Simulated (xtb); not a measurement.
# GFN2-xTB run of Si4PH11O (SMILES [SiH3][SiH2]O[SiH]([SiH3])P)

We compute a structure relaxation of Si4PH11O. 

Program for the calculation: xtb 6.7.1.

4 further runs of the same task are left out: 4 set aside as unsound or not needed.

**1. The system as given**

Si4PH11O has 17 atoms, charge 0, and is taken as a singlet. As SMILES, `[SiH3][SiH2]O[SiH]([SiH3])P`. Geometry: relaxed at GFN2-xTB. This is one conformer, not always the lowest. The run starts from this shape.

Bond lengths: Si1–Si2 2.305 Å, Si2–O3 1.630 Å, O3–Si4 1.625 Å, Si4–Si5 2.315 Å, Si4–P6 2.264 Å, Si1–H7 1.469 Å, Si1–H8 1.467 Å, Si1–H9 1.470 Å, Si2–H10 1.466 Å, Si2–H11 1.470 Å, Si4–H12 1.472 Å, Si5–H13 1.466 Å, Si5–H14 1.466 Å, Si5–H15 1.469 Å, P6–H16 1.385 Å, P6–H17 1.385 Å. Some angles: Si1–Si2–O3 109.5°, Si2–O3–Si4 163.9°, O3–Si4–Si5 106.3°, O3–Si4–P6 110.3°, Si5–Si4–P6 114.7°, Si1–Si2–H10 116.4°, Si1–Si2–H11 115.1°, O3–Si2–H10 102.3°, O3–Si2–H11 103.9°, Si2–Si1–H7 113.8°.

**2. A geometry optimisation at GFN2-xTB**

File coord:

```
$coord
      0.455083845332     -5.841105656696     -0.549003233726  si
      2.304407625414     -2.117532608949     -1.845601019616  si
      0.376527930332      0.225255354055     -1.313548629227  o
     -1.765060892184      2.069854818825     -0.110889128993  si
     -0.090631264937      6.111034136337     -0.199668462328  si
     -2.900672909517      0.689901213578      3.775427132606  p
     -2.318259317907     -5.749416145129     -0.472374839373  h
      1.130245195139     -7.940440203065     -2.227420183096  h
      1.252340400051     -6.603553456199      2.000955404321  h
      2.803824445630     -1.868183246805     -4.559833549677  h
      4.612235655113     -1.407014483351     -0.471921305103  h
     -4.008165802115      1.546117223385     -1.670858044872  h
     -2.108631998902      7.995828075778     -0.426397802761  h
      1.621573987541      6.513243444703     -2.339537634070  h
      1.348773124190      6.762044786271      2.084122251066  h
     -0.651142930762      1.374492296747      4.923341267010  h
     -2.062428195155     -1.760544446746      3.403245572361  h
$end
```

Started as:

```console
$ xtb coord --gfn 2 -o vtight > xtb.out 2> xtb.err
```

The program printed:

```text
* xtb version 6.7.1
[...]
          :  # basis functions                  65          :
[...]
          :  # electrons                        38          :
[...]
          :  Hamiltonian                  GFN2-xTB          :
[...]
          :  net charge                          0          :
          :  unpaired electrons                  0          :
[...]
   *** convergence criteria satisfied after 14 iterations ***
[...]
   *** GEOMETRY OPTIMIZATION CONVERGED AFTER 22 ITERATIONS ***
[...]
   *** convergence criteria satisfied after 3 iterations ***
[...]
         ::                     SUMMARY                     ::
         :::::::::::::::::::::::::::::::::::::::::::::::::::::
         :: total energy             -19.193678961085 Eh    ::
         :: gradient norm              0.000164285822 Eh/a0 ::
         :: HOMO-LUMO gap              3.719606675886 eV    ::
         ::.................................................::
         :: SCC energy               -19.340381178015 Eh    ::
         :: -> isotropic ES            0.064751112512 Eh    ::
         :: -> anisotropic ES         -0.002272787530 Eh    ::
         :: -> anisotropic XC          0.004791971401 Eh    ::
         :: -> dispersion             -0.015892824645 Eh    ::
         :: repulsion energy           0.146702216930 Eh    ::
         :: add. restraining           0.000000000000 Eh    ::
         :: total charge              -0.000000000000 e     ::
         :::::::::::::::::::::::::::::::::::::::::::::::::::::
[...]
        19        2.0000           -0.3608854              -9.8202 (HOMO)
        20                         -0.2241923              -6.1006 (LUMO)
[...]
     #   Z          covCN         q      C6AA      α(0)
     1  14 si       3.696     0.371   100.422    19.194
     2  14 si       3.598     0.454    99.281    19.140
     3   8 o        1.539    -0.484    22.639     6.419
     4  14 si       3.602     0.472    98.768    19.086
     5  14 si       3.694     0.382   100.147    19.168
     6  15 p        2.880    -0.306   174.747    23.754
     7   1 h        0.917    -0.106     5.774     3.758
     8   1 h        0.917    -0.124     6.494     3.986
     9   1 h        0.917    -0.113     6.044     3.845
    10   1 h        0.918    -0.101     5.599     3.701
    11   1 h        0.916    -0.110     5.934     3.810
    12   1 h        0.916    -0.085     5.053     3.516
    13   1 h        0.918    -0.111     5.967     3.820
    14   1 h        0.918    -0.093     5.323     3.608
[...]
     #   Z sym  total        # sym  WBO       # sym  WBO       # sym  WBO
 ---------------------------------------------------------------------------
     1  14 si   3.634 --     8 h    0.903     9 h    0.900     7 h    0.898
                             2 si   0.833
     2  14 si   3.811 --     3 o    1.049    11 h    0.887    10 h    0.886
                             1 si   0.833
     3   8 o    2.304 --     4 si   1.120     2 si   1.049
     4  14 si   3.828 --     3 o    1.120     6 p    0.887    12 h    0.864
                             5 si   0.784
     5  14 si   3.614 --    13 h    0.903    14 h    0.900    15 h    0.896
                             4 si   0.784
     6  15 p    3.012 --    17 h    0.982    16 h    0.977     4 si   0.887
     7   1 h    0.989 --     1 si   0.898
     8   1 h    0.983 --     1 si   0.903
     9   1 h    0.987 --     1 si   0.900
[...]
molecular dipole:
                 x           y           z       tot (Debye)
 q only:        0.479       0.320      -0.644
   full:        0.522      -0.006      -0.515       1.864
molecular quadrupole (traceless):
[...]
          | TOTAL ENERGY              -19.193678961085 Eh   |
          | GRADIENT NORM               0.000164285822 Eh/α |
          | HOMO-LUMO GAP               3.719606675886 eV   |
           -------------------------------------------------
[...]
```

Standard error:

```text
normal termination of xtb
```

It took 0.63 s on 1 thread of Intel Xeon at 2.70GHz, shared host.

Step by step:

```csv
step,energy from the first frame kept (eV)
0,0.0000
1,0.0002
2,-0.0001
3,-0.0002
4,-0.0003
5,-0.0006
6,-0.0010
7,-0.0012
8,-0.0013
9,-0.0014
10,-0.0014
11,-0.0014
12,-0.0015
13,-0.0015
14,-0.0015
15,-0.0016
16,-0.0016
17,-0.0016
18,-0.0017
19,-0.0017
20,-0.0017
21,-0.0017
```

After the run. Bond lengths: Si1–Si2 2.305 Å, Si2–O3 1.630 Å, O3–Si4 1.627 Å, Si4–Si5 2.316 Å, Si4–P6 2.264 Å, Si1–H7 1.469 Å, Si1–H8 1.467 Å, Si1–H9 1.470 Å, Si2–H10 1.465 Å, Si2–H11 1.471 Å, Si4–H12 1.471 Å, Si5–H13 1.465 Å, Si5–H14 1.466 Å, Si5–H15 1.469 Å, P6–H16 1.385 Å, P6–H17 1.385 Å. Some angles: Si1–Si2–O3 109.2°, Si2–O3–Si4 159.1°, O3–Si4–Si5 106.6°, O3–Si4–P6 110.3°, Si5–Si4–P6 114.2°, Si1–Si2–H10 117.0°, Si1–Si2–H11 114.6°, O3–Si2–H10 101.6°, O3–Si2–H11 105.0°, Si2–Si1–H7 114.0°.

**3. Outcome**

At GFN2-xTB:

| quantity | value |
| --- | --- |
| total energy at the end | -19.19368 Eh |
| dipole moment | 1.86 D |
| HOMO energy | -9.82 eV |
| LUMO energy | -6.10 eV |
| HOMO–LUMO gap | 3.72 eV |
| dispersion energy | -41.73 kJ/mol |
| mean polarisability (D4 model) | 145.5 bohr³ |

**Reading.** At the final geometry: Bond lengths: Si1–Si2 2.305 Å, Si2–O3 1.630 Å, O3–Si4 1.627 Å, Si4–Si5 2.316 Å, Si4–P6 2.264 Å, Si1–H7 1.469 Å, Si1–H8 1.467 Å, Si1–H9 1.470 Å, Si2–H10 1.465 Å, Si2–H11 1.471 Å, Si4–H12 1.471 Å, Si5–H13 1.465 Å, Si5–H14 1.466 Å, Si5–H15 1.469 Å, P6–H16 1.385 Å, P6–H17 1.385 Å. Some angles: Si1–Si2–O3 109.2°, Si2–O3–Si4 159.1°, O3–Si4–Si5 106.6°, O3–Si4–P6 110.3°, Si5–Si4–P6 114.2°, Si1–Si2–H10 117.0°, Si1–Si2–H11 114.6°, O3–Si2–H10 101.6°, O3–Si2–H11 105.0°, Si2–Si1–H7 114.0°. The optimisation took 22 steps and changed the energy by -0.002 eV.
